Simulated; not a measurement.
# RuPt3: one candidate structure, part 3 of 4

Where does RuPt3 go from the start given, A15 type (Pm-3n, No. 223)?

DFT PBE, scalar-relativistic, plane waves, PAW.

**4. Relaxing cell and atoms**

input.yaml

```yaml
crystal:
  lattice:
    - [5.0155300931, 0.0, 0.0]
    - [0.0, 5.0155300931, 0.0]
    - [0.0, 0.0, 5.0155300931]
  atoms:
    - { symbol: Ru, position: [0.0, 0.0, 0.0] }
    - { symbol: Ru, position: [0.5, 0.5, 0.5] }
    - { symbol: Pt, position: [0.0, 0.5, 0.25] }
    - { symbol: Pt, position: [0.0, 0.5, 0.75] }
    - { symbol: Pt, position: [0.25, 0.0, 0.5] }
    - { symbol: Pt, position: [0.75, 0.0, 0.5] }
    - { symbol: Pt, position: [0.5, 0.75, 0.0] }
    - { symbol: Pt, position: [0.5, 0.25, 0.0] }
basis:
  ecutwfc: 420
kpoints:
  mp_grid: { grid: [8, 8, 8] }
hamiltonian:
  xc: pbe
scf:
  occupations: { method: gaussian, width: 0.1 }
output:
  forces: true
  stress: true
  eigenvalues: true
relax:
  adjacent_minimum: "off"
  f_tol: 0.01
  max_steps: 80
  cell: { stress_tol: 0.05 }
```

Launch:

```console
dft run input.yaml --threads 1 --pin off --max-ram 2560MiB --backend cpu --events-out ev --progress --plain --runs-dir out
```

Standard output:

```text
Warning: RAYON_NUM_THREADS=1 ignored (pool sized by the plan → 1); use --threads N
Engine: dft, aarch64-unknown-linux-gnu
Pseudopotentials: kind: paw
Pseudopotential: Ru, paw, valence charge 16, recommended cutoff 420 eV (normal), Ru.paw
Pseudopotential: Pt, paw, valence charge 18, recommended cutoff 420 eV (normal), Pt.paw
Functional definition: PBE
  parameter kappa = 0.804
  parameter beta = 0.06672455060314922
  exchange = pbe_x(kappa = kappa, mu = beta*pi^2/3)
  correlation = pbe_c(beta = beta)
Crystal: 8 atoms, lattice volume = 126.168 Å³
Basis set: ecut = 420 eV, 2517 PW (Γ), exchange–correlation on 72×72×72 points (8 copies of the dense FFT grid, shifted against one another)
Bands: 84, of which v1, the nominal top of the filled ones, is band 70 counted from 1 (69 counted from 0)
Symmetry: 48 space group operations
Space group: Pm-3n (ITA 223), of the structure as read, at distance tolerance 5.0e-5 Å
k-points: 35 of 512
Non-local potential: Ru, projectors of the file, l = 0: 3, l = 1: 2, l = 2: 2, l = 3: 1
Non-local potential: Pt, projectors of the file, l = 0: 3, l = 1: 2, l = 2: 2, l = 3: 1
PAW form: soft (Blöchl's): semilocal exchange-correlation on the pseudo side does not see the compensation charge
PAW one-centre angular grid: Ru, 590 points (default); XC on 64 Gauss nodes
PAW one-centre angular grid: Pt, 590 points (default); XC on 64 Gauss nodes
Initial density: superposition of atomic densities (neutral atoms: chi_scale 0, normalization atom), corrected by the library's trained network
Initial wavefunctions: pseudopotential atomic-orbital guess
Functional: x = pbe(κ = 0.804, μ = 0.2195149727645171), c = pbe(β = 0.06672455060314922)
SCF iter   1: F=—  HF=-86892.984194 eV  |F-HF|=—  |Δ(HF+E_count)|=         —  Δρ=1.39e-2  dr2=3.41e-1  ethr=1.77e-3  ⟨swp⟩=5.2  Hψ=9524  notcnv=0  defer=52
preconditioner: auto → Kerker (q_TF=auto, 2.776 Å⁻¹)  [metal: Δε(μ)=0.002 eV  Ē_g=6.959 eV  σ=0.100 eV  W_gap=0.01  n_scr=32 (ndim 8)  ℏωp=28.8 eV  f_vac=0.000  D(μ)=20.57/eV (n_scr^D=340)]
SCF iter   2: F=—  HF=-86892.972793 eV  |F-HF|=—  |Δ(HF+E_count)|=   1.14e-2  Δρ=6.41e-3  dr2=7.33e-2  ethr=2.44e-4  ⟨swp⟩=1.0  Hψ=3395  notcnv=0  defer=53
SCF iter   3: F=—  HF=-86892.970007 eV  |F-HF|=—  |Δ(HF+E_count)|=   2.79e-3  Δρ=7.63e-4  dr2=6.67e-4  ethr=5.23e-5  ⟨swp⟩=1.1  Hψ=2790  notcnv=0  defer=53
SCF iter   4: F=—  HF=-86892.970009 eV  |F-HF|=—  |Δ(HF+E_count)|=   1.57e-6  Δρ=1.52e-4  dr2=3.85e-5  ethr=4.76e-7  ⟨swp⟩=2.3  Hψ=4670  notcnv=0  defer=53
SCF iter   5: F=—  HF=-86892.970046 eV  |F-HF|=—  |Δ(HF+E_count)|=   3.68e-5  Δρ=3.33e-5  dr2=9.66e-7  ethr=2.75e-8  ⟨swp⟩=1.3  Hψ=2841  notcnv=0  defer=53
SCF iter   6: F=-86892.970046 eV  HF=-86892.970046 eV  |F-HF|=1.24e-8  |Δ(HF+E_count)|=   1.05e-7  Δρ=7.21e-6  dr2=4.99e-8  ethr=7.14e-11  ⟨swp⟩=8.3  Hψ=11790  notcnv=0
SCF 1 converged in 6 iterations: F = -86892.970046 eV  dr2 = 4.99e-8
relax step   1: F+E_penalty+E_count = -86892.97004560 eV  Δ(F+E_penalty+E_count) = +0.000e0 eV  max|allowed force component| = 4.872e-17 eV/Å  Δτ_max = 0.0000 Å  P = -0.335 GPa  Ω = 126.168 Å³  (6 SCF iters, dr2 threshold 1.00e-7 eV, accepted)
Crystal: 8 atoms, lattice volume = 125.651 Å³
Initial density: handed on by an earlier stage of this run
Initial wavefunctions: those handed on with the density
iter 1 solved again at ethr=4.16e-7 eV; its pass at ethr=3.10e-3 eV (dr2=5.82e-4 eV) is discarded
SCF iter   1: F=—  HF=-86892.969788 eV  |F-HF|=—  |Δ(HF+E_count)|=         —  Δρ=5.23e-4  dr2=6.47e-4  ethr=4.16e-7  ⟨swp⟩=2.1  Hψ=11474  notcnv=0
preconditioner: auto → Kerker (q_TF=auto, 2.778 Å⁻¹)  [metal: Δε(μ)=0.005 eV  Ē_g=7.011 eV  σ=0.100 eV  W_gap=0.03  n_scr=32 (ndim 8)  ℏωp=28.9 eV  f_vac=0.000  D(μ)=20.48/eV (n_scr^D=340)]
SCF iter   2: F=—  HF=-86892.969741 eV  |F-HF|=—  |Δ(HF+E_count)|=   4.73e-5  Δρ=2.73e-4  dr2=1.72e-4  ethr=4.16e-7  ⟨swp⟩=1.0  Hψ=2940  notcnv=0
SCF iter   3: F=—  HF=-86892.969770 eV  |F-HF|=—  |Δ(HF+E_count)|=   2.84e-5  Δρ=3.75e-5  dr2=2.12e-6  ethr=1.23e-7  ⟨swp⟩=1.0  Hψ=2940  notcnv=0
iter 4 did not close the SCF: its close was put off for the readings that it lacked (scf_convergence_deferred on its scf_iter line)
SCF iter   4: F=-86892.969769 eV  HF=-86892.969769 eV  |F-HF|=3.12e-8  |Δ(HF+E_count)|=   3.95e-7  Δρ=7.79e-6  dr2=8.16e-8  ethr=1.51e-9  ⟨swp⟩=2.2  Hψ=4891  notcnv=0
iter 5 did not close the SCF: its close was put off for the readings that it lacked (scf_convergence_deferred on its scf_iter line)
SCF iter   5: F=-86892.969769 eV  HF=-86892.969769 eV  |F-HF|=2.18e-9  |Δ(HF+E_count)|=   5.44e-9  Δρ=1.71e-6  dr2=3.75e-9  ethr=5.83e-11  ⟨swp⟩=2.0  Hψ=5180  notcnv=0
SCF iter   6: F=-86892.969769 eV  HF=-86892.969769 eV  |F-HF|=3.64e-10  |Δ(HF+E_count)|=  2.04e-10  Δρ=6.61e-7  dr2=5.43e-10  ethr=2.68e-12  ⟨swp⟩=1.0  Hψ=8119  notcnv=0
SCF 2 converged in 6 iterations: F = -86892.969769 eV  dr2 = 5.43e-10
relax step   2: F+E_penalty+E_count = -86892.96976918 eV  Δ(F+E_penalty+E_count) = +2.764e-4 eV  max|allowed force component| = 4.568e-17 eV/Å  Δτ_max = 0.0000 Å  P = +0.650 GPa  Ω = 125.651 Å³  energy of the carried Pulay correction = +2.241e-4 eV  (6 SCF iters, dr2 threshold 2.81e-7 eV, rejected (line search))
Crystal: 8 atoms, lattice volume = 125.992 Å³
iter 1 solved again at ethr=1.88e-7 eV; its pass at ethr=3.10e-3 eV (dr2=2.63e-4 eV) is discarded
SCF iter   1: F=—  HF=-86892.970302 eV  |F-HF|=—  |Δ(HF+E_count)|=         —  Δρ=3.48e-4  dr2=2.87e-4  ethr=1.88e-7  ⟨swp⟩=2.1  Hψ=11150  notcnv=0
preconditioner: auto → Kerker (q_TF=auto, 2.777 Å⁻¹)  [metal: Δε(μ)=0.004 eV  Ē_g=6.990 eV  σ=0.100 eV  W_gap=0.02  n_scr=32 (ndim 8)  ℏωp=28.8 eV  f_vac=0.000  D(μ)=20.60/eV (n_scr^D=340)]
SCF iter   2: F=—  HF=-86892.970289 eV  |F-HF|=—  |Δ(HF+E_count)|=   1.24e-5  Δρ=1.81e-4  dr2=7.60e-5  ethr=1.88e-7  ⟨swp⟩=1.0  Hψ=2940  notcnv=0
SCF iter   3: F=—  HF=-86892.970322 eV  |F-HF|=—  |Δ(HF+E_count)|=   3.28e-5  Δρ=2.49e-5  dr2=9.84e-7  ethr=5.43e-8  ⟨swp⟩=1.0  Hψ=2940  notcnv=0
SCF iter   4: F=—  HF=-86892.970308 eV  |F-HF|=—  |Δ(HF+E_count)|=   1.42e-5  Δρ=5.18e-6  dr2=3.73e-8  ethr=7.03e-10  ⟨swp⟩=2.2  Hψ=4893  notcnv=0
SCF iter   5: F=—  HF=-86892.970308 eV  |F-HF|=—  |Δ(HF+E_count)|=   2.14e-9  Δρ=9.90e-7  dr2=1.09e-9  ethr=2.67e-11  ⟨swp⟩=2.0  Hψ=4383  notcnv=0
SCF iter   6: F=—  HF=-86892.970308 eV  |F-HF|=—  |Δ(HF+E_count)|=  5.82e-11  Δρ=3.47e-7  dr2=1.48e-10  ethr=1.00e-12  ⟨swp⟩=4.0  Hψ=10413  notcnv=0
SCF iter   7: F=-86892.970308 eV  HF=-86892.970308 eV  |F-HF|=0.00e0  |Δ(HF+E_count)|=  4.37e-11  Δρ=7.64e-8  dr2=5.26e-12  ethr=1.00e-12  ⟨swp⟩=3.7  Hψ=7975  notcnv=0
SCF 3 converged in 7 iterations: F = -86892.970308 eV  dr2 = 5.26e-12
relax step   3: F+E_penalty+E_count = -86892.97030784 eV  Δ(F+E_penalty+E_count) = -2.622e-4 eV  max|allowed force component| = 4.272e-17 eV/Å  Δτ_max = 0.0000 Å  P = -0.002 GPa  Ω = 125.992 Å³  energy of the carried Pulay correction = +7.635e-5 eV  (7 SCF iters, accepted)
Initial wavefunctions: pseudopotential atomic-orbital guess (no wavefunctions were taken with the density)
iter 1 solved again at ethr=7.48e-8 eV; its pass at ethr=3.10e-3 eV (dr2=1.05e-4 eV) is discarded
SCF iter   1: F=—  HF=-86892.970214 eV  |F-HF|=—  |Δ(HF+E_count)|=         —  Δρ=3.79e-6  dr2=4.65e-9  ethr=7.48e-8  ⟨swp⟩=3.0  Hψ=17165  notcnv=0
eigensolver tolerance schedule: the retry pair's looser diagonalisation over-reported the residual by 22533.12 of it (diagonalisation noise at 1.19 of the residual, at the tolerance the schedule requests for it); recorded, not acted on — ethr = c·dr2/N_el stays at c = 1.0e-1
preconditioner: auto → Kerker (q_TF=auto, 2.777 Å⁻¹)  [metal: Δε(μ)=0.005 eV  Ē_g=6.989 eV  σ=0.100 eV  W_gap=0.03  n_scr=32 (ndim 8)  ℏωp=28.8 eV  f_vac=0.000  D(μ)=20.59/eV (n_scr^D=340)]
SCF iter   2: F=—  HF=-86892.970245 eV  |F-HF|=—  |Δ(HF+E_count)|=   3.07e-5  Δρ=1.80e-6  dr2=1.04e-9  ethr=3.32e-12  ⟨swp⟩=3.0  Hψ=7586  notcnv=0
SCF iter   3: F=—  HF=-86892.970245 eV  |F-HF|=—  |Δ(HF+E_count)|=  8.73e-11  Δρ=8.01e-7  dr2=1.90e-10  ethr=1.00e-12  ⟨swp⟩=1.0  Hψ=2940  notcnv=0
iter 4 did not close the SCF: its close was put off for the readings that it lacked (scf_convergence_deferred on its scf_iter line)
SCF iter   4: F=-86892.970245 eV  HF=-86892.970245 eV  |F-HF|=2.91e-11  |Δ(HF+E_count)|=  8.73e-11  Δρ=4.97e-8  dr2=1.19e-12  ethr=1.00e-12  ⟨swp⟩=1.0  Hψ=2940  notcnv=0
iter 5 did not close the SCF: its close was put off for the readings that it lacked (scf_convergence_deferred on its scf_iter line)
SCF iter   5: F=-86892.970245 eV  HF=-86892.970245 eV  |F-HF|=1.46e-11  |Δ(HF+E_count)|=  1.46e-11  Δρ=1.42e-8  dr2=1.99e-13  ethr=1.00e-12  ⟨swp⟩=1.0  Hψ=2940  notcnv=0
iter 6 did not close the SCF: its close was put off for the readings that it lacked (scf_convergence_deferred on its scf_iter line)
SCF iter   6: F=-86892.970245 eV  HF=-86892.970245 eV  |F-HF|=2.91e-11  |Δ(HF+E_count)|=  4.37e-11  Δρ=5.86e-9  dr2=4.04e-14  ethr=1.00e-12  ⟨swp⟩=1.0  Hψ=2940  notcnv=0
iter 7 did not close the SCF: its close was put off for the readings that it lacked (scf_convergence_deferred on its scf_iter line)
SCF iter   7: F=-86892.970245 eV  HF=-86892.970245 eV  |F-HF|=2.91e-11  |Δ(HF+E_count)|=  2.91e-11  Δρ=2.46e-9  dr2=4.70e-15  ethr=1.00e-12  ⟨swp⟩=1.0  Hψ=2940  notcnv=0
SCF iter   8: F=-86892.970245 eV  HF=-86892.970245 eV  |F-HF|=1.46e-11  |Δ(HF+E_count)|=  1.46e-11  Δρ=7.72e-10  dr2=4.45e-16  ethr=1.00e-12  ⟨swp⟩=1.4  Hψ=6151  notcnv=0
SCF 4 converged in 8 iterations: F = -86892.970245 eV  dr2 = 4.45e-16
relax step   4: F+E_penalty+E_count = -86892.97024473 eV  Δ(F+E_penalty+E_count) = +6.311e-5 eV  max|allowed force component| = 3.592e-17 eV/Å  Δτ_max = 0.0000 Å  P = -0.002 GPa  Ω = 125.992 Å³  stress off target by 1.63e-3 GPa  SCF on the basis re-selected at this cell (its energy is not comparable with the rows above)  (8 SCF iters)
basis re-selected at this cell: Δ(F+E_penalty+E_count) = +6.311e-5 eV, ΔP = +0.000 GPa vs the last step (what re-selecting the basis moved, of the pressure what is left beyond the Pulay correction that the steps carried, after the strain that the cell walked since its last selection, with what the two solves' SCF thresholds leave and, on support functions, any second-order correction that the steps lacked; it is no measure of the basis error at this ecutwfc). This SCF's stress stands 1.63e-3 GPa from its target on what of the cell is left free (relax.cell.stress_tol is 5.00e-2 GPa) and its largest allowed force component is 3.59e-17 eV/Å (relax.f_tol is 1.00e-2 eV/Å): within both
SCF converged after 8 iterations
Free energy (F): -86892.970245 eV
Harris-Foulkes:  -86892.970245 eV  (|F-HF|=1.46e-11)
Internal energy: -86892.867291 eV  (E = F + TS)
E sigma→0 (E₀):  -86892.918768 eV
Entropy (-TS):   -0.102954 eV (-12.869 meV/atom)
Fermi energy:    21.604861 eV
--- Per-component energies (eV) ---
  E_band       = -1114.537011
  E_kinetic    = 4849.334074
  E_local      = -12076.811471  (includes V_loc(G=0)·N_el)
  E_nonlocal   = 1888.950733
  E_hartree    = 4345.887674
  E_xc         = -1948.130291
  E_vxc        = -2290.419177  (∫ρ·V_xc dr)
  E_paw        = -63647.217959  (= ΣΔE_a)
  E_vpaw       = -2177.367431  (= ΣTr[D̂ρ^β])
  E_aug_tail   = 0.000915  (compensation charges beyond the density's cutoff)
  E_ewald      = -20304.880965
  E_smearing   = -0.102954  (= −TS)
  E_closure    = 0.000000  (closes the sum)
  Σ components = -86892.970245   (vs F -86892.970245, Δ=0.00e0)
--- Forces (eV/Å), atoms counted from 1 ---
  atom   1  Ru     0.00000000     0.00000000     0.00000000
  atom   2  Ru     0.00000000     0.00000000     0.00000000
  atom   3  Pt     0.00000000    -0.00000000     0.00000000
  atom   4  Pt    -0.00000000     0.00000000     0.00000000
  atom   5  Pt     0.00000000    -0.00000000     0.00000000
  atom   6  Pt    -0.00000000     0.00000000     0.00000000
  atom   7  Pt     0.00000000    -0.00000000     0.00000000
  atom   8  Pt    -0.00000000     0.00000000     0.00000000
  max |Σ_I F_I| component: 3.24e-17 eV/Å
--- Stress (GPa, compression-positive) ---
       -0.001627      -0.000000       0.000000
        0.000000      -0.001627       0.000000
        0.000000       0.000000      -0.001627
  P = ⅓ Tr σ = -0.0016 GPa (-0.016 kbar)
--- Band table (eV; the first three rows and the last of 35) ---
  k-point 0: bands = ["-76.8398", "-76.8329", "-76.8329", "-76.7891", "-76.7891", "-76.7891", "-51.2805", "-51.2805", "-31.5805", "-31.5805", "-31.5392", "-31.0481", "-31.0481", "-31.0481", "-30.9499", "-30.9499", "-30.9499", "-30.9379", "-30.9379", "-30.9379", "-30.9101", "-30.9101", "-30.9101", "-30.8565", "-30.8565", "-30.8565", "-21.2564", "-21.2564", "-21.2564", "-21.2563", "-21.2563", "-21.2563", "12.2165", "14.4471", "14.4471", "15.7645", "15.8249", "15.8249", "15.8249", "16.4154", "16.9594", "16.9594", "16.9594", "17.1217", "17.1217", "17.1217", "17.2671", "17.5805", "17.5805", "18.2937", "18.2937", "18.4805", "18.4805", "18.4805", "19.3985", "19.3985", "19.3985", "19.7345", "19.7345", "19.7345", "19.9831", "19.9831", "19.9831", "20.5409", "20.5409", "20.8331", "20.8331", "21.3827", "21.3827", "21.3827", "21.9346", "21.9346", "21.9346", "23.9149", "23.9149", "23.9149", "25.0467", "25.0467", "26.1377", "29.0232", "29.0232", "29.8374", "29.8374", "29.8374"]
  k-point 1: bands = ["-76.8391", "-76.8331", "-76.8316", "-76.7909", "-76.7891", "-76.7891", "-51.2805", "-51.2805", "-31.5797", "-31.5678", "-31.5271", "-31.0470", "-31.0470", "-31.0438", "-30.9543", "-30.9543", "-30.9536", "-30.9368", "-30.9329", "-30.9329", "-30.9117", "-30.9117", "-30.9111", "-30.8841", "-30.8566", "-30.8566", "-21.2568", "-21.2567", "-21.2564", "-21.2564", "-21.2561", "-21.2561", "12.3403", "14.4148", "14.5778", "15.6732", "15.8117", "15.8599", "15.8599", "16.6185", "16.7400", "16.9137", "16.9137", "17.0928", "17.0928", "17.1286", "17.2585", "17.4849", "17.7030", "18.0602", "18.3890", "18.5349", "18.5349", "18.7337", "19.2114", "19.2114", "19.4555", "19.4997", "19.8889", "19.8889", "19.9582", "20.0505", "20.0505", "20.4680", "20.5277", "20.7994", "21.1131", "21.4420", "21.4638", "21.4638", "21.7644", "21.7644", "21.9266", "22.8825", "24.0284", "24.0284", "24.9923", "25.4717", "26.8451", "27.7436", "28.2768", "29.5807", "29.5807", "30.2472"]
  k-point 2: bands = ["-76.8378", "-76.8336", "-76.8275", "-76.7959", "-76.7891", "-76.7891", "-51.2806", "-51.2805", "-31.5774", "-31.5613", "-31.4625", "-31.0444", "-31.0444", "-31.0320", "-30.9726", "-30.9597", "-30.9597", "-30.9538", "-30.9338", "-30.9267", "-30.9267", "-30.9149", "-30.9149", "-30.9142", "-30.8568", "-30.8568", "-21.2578", "-21.2578", "-21.2564", "-21.2564", "-21.2557", "-21.2557", "12.6925", "14.3230", "14.8825", "15.4779", "15.9498", "15.9498", "15.9947", "16.3870", "16.5977", "16.7285", "16.7285", "17.1297", "17.1297", "17.1465", "17.2379", "17.4996", "17.9195", "17.9618", "18.5882", "18.7216", "18.7216", "18.8751", "18.9481", "18.9481", "19.0974", "19.6072", "19.7537", "19.7537", "19.9101", "20.3131", "20.3852", "20.3852", "20.4708", "20.7641", "21.3943", "21.3943", "21.5176", "21.5663", "21.5723", "21.7736", "21.7736", "21.9017", "24.2320", "24.2320", "24.8344", "25.4277", "26.5582", "27.1737", "28.5563", "28.5719", "28.5719", "30.3425"]
  k-point 34: bands = ["-76.8122", "-76.8122", "-76.8122", "-76.8122", "-76.8122", "-76.8122", "-51.2807", "-51.2807", "-31.2220", "-31.2220", "-31.2220", "-31.2220", "-31.2220", "-31.2220", "-31.0161", "-31.0161", "-30.9575", "-30.9575", "-30.9575", "-30.9575", "-30.9575", "-30.9575", "-30.9329", "-30.9329", "-30.9329", "-30.9329", "-21.2579", "-21.2579", "-21.2579", "-21.2579", "-21.2579", "-21.2579", "15.7736", "15.7736", "15.7736", "15.7736", "15.7736", "15.7736", "16.7542", "16.7542", "16.9445", "16.9445", "16.9445", "16.9445", "17.4076", "17.4076", "17.4076", "17.4076", "17.4076", "17.4076", "17.8083", "17.8083", "17.8083", "17.8083", "17.8083", "17.8083", "19.6105", "19.6105", "19.6105", "19.6105", "19.6105", "19.6105", "20.9921", "20.9921", "20.9921", "20.9921", "20.9921", "20.9921", "21.7223", "21.7223", "21.7223", "21.7223", "22.4036", "22.4036", "22.4036", "22.4036", "22.4036", "22.4036", "22.7152", "22.7152", "32.6692", "32.6692", "32.6692", "32.6692"]
--- Relaxed structure (3 steps of the walk, 2 accepted, 1 SCFs on fresh bases) ---
  F+E_penalty+E_count = -86892.97024473 eV   max|allowed force component| = 3.592e-17 eV/Å   (the final SCF, on the basis selected at the relaxed cell)
  cell:  # Å, volume = 125.9920 Å³
    - [5.013191717712719, 0.0, 0.0]
    - [0.0, 5.013191717712719, 0.0]
    - [0.0, 0.0, 5.013191717712719]
  atoms:
    - { symbol: Ru, position: [1.631221531893219e-36, -3.449939791590256e-36, 1.9999650965740615e-37] }
    - { symbol: Ru, position: [0.5, 0.5, 0.5] }
    - { symbol: Pt, position: [2.6562036438874253e-36, 0.5, 0.25] }
    - { symbol: Pt, position: [1.0562315666281763e-36, 0.5, 0.7499999999999999] }
    - { symbol: Pt, position: [0.25, 9.74982984579855e-36, 0.5] }
    - { symbol: Pt, position: [0.7499999999999999, 3.014947383085398e-35, 0.5] }
    - { symbol: Pt, position: [0.5, 0.7499999999999999, -2.9999476448610924e-36] }
    - { symbol: Pt, position: [0.5, 0.25, 1.9999650965740615e-37] }
```

It took 1.9 min on 1 thread of Arm Neoverse V1, shared host; peak memory 0.57 GiB.

The steps of the relaxation:

| step | energy from step 1 (eV/cell) | largest force component (eV/Å) | pressure (GPa) | volume (Å³) |
| --- | --- | --- | --- | --- |
| 1 | 0.0000 | 0.0000 | -0.34 | 126.17 |
| 2 | 0.0003 | 0.0000 | 0.65 | 125.65 |
| 3 | -0.0003 | 0.0000 | 0.00 | 125.99 |
| 4 | -0.0002 | 0.0000 | 0.00 | 125.99 |

Step 1 is the start. Step 4 repeats the geometry before it on a plane-wave basis chosen anew for that cell, so its energy need not be comparable with the rows above. Step 2 was tried and not accepted.

|  | before | after | change |
| --- | --- | --- | --- |
| a (Å) | 5.016 | 5.013 | 0.0 % |
| b (Å) | 5.016 | 5.013 | 0.0 % |
| c (Å) | 5.016 | 5.013 | 0.0 % |
| volume (Å³/atom) | 15.77 | 15.75 | -0.1 % |
| shortest distance (Å) | 2.508 | 2.507 | 0.0 % |
| space group (0.01 Å) | Pm-3n | Pm-3n | same |

The run keeps the 48 symmetry operations of the start, so it could not have lowered the symmetry.

**5. Stability test: the unmoved cell on a coarse mesh**

Changes to input.yaml since step 4:

```diff
@@ -2,5 +2,5 @@
   lattice:
-    - [5.0155300931, 0.0, 0.0]
-    - [0.0, 5.0155300931, 0.0]
-    - [0.0, 0.0, 5.0155300931]
+    - [5.0131917177, 0.0, 0.0]
+    - [0.0, 5.0131917177, 0.0]
+    - [0.0, 0.0, 5.0131917177]
   atoms:
@@ -17,3 +17,3 @@
 kpoints:
-  mp_grid: { grid: [8, 8, 8] }
+  mp_grid: { grid: [6, 6, 6] }
 hamiltonian:
@@ -26,6 +26 @@
   eigenvalues: true
-relax:
-  adjacent_minimum: "off"
-  f_tol: 0.01
-  max_steps: 80
-  cell: { stress_tol: 0.05 }
```

Launch:

```console
dft run input.yaml --threads 1 --pin off --max-ram 2560MiB --backend cpu --events-out ev --progress --plain --runs-dir out
```

Standard output, shortened:

```text
[...]
SCF converged after 6 iterations
Free energy (F): -86893.013526 eV
[...]
E sigma→0 (E₀):  -86892.963991 eV
Entropy (-TS):   -0.099070 eV (-12.384 meV/atom)
Fermi energy:    21.614946 eV
[...]
--- Forces (eV/Å), atoms counted from 1 ---
  atom   1  Ru    -0.00000000     0.00000000     0.00000000
  atom   2  Ru     0.00000000     0.00000000     0.00000000
  atom   3  Pt    -0.00000000    -0.00000000     0.00000000
[...]
  atom   5  Pt    -0.00000000    -0.00000000     0.00000000
  atom   6  Pt     0.00000000     0.00000000     0.00000000
  atom   7  Pt     0.00000000    -0.00000000     0.00000000
  atom   8  Pt    -0.00000000    -0.00000000     0.00000000
[...]
--- Stress (GPa, compression-positive) ---
       -0.097049       0.000000       0.000000
       -0.000000      -0.097049       0.000000
        0.000000       0.000000      -0.097049
  P = ⅓ Tr σ = -0.0970 GPa (-0.970 kbar)
--- Band table (eV; the first three rows and the last of 20) ---
[...]
```

It took 12 s on 1 thread of Arm Neoverse V1, shared host; peak memory 0.47 GiB.

[end of part 3 of 4]
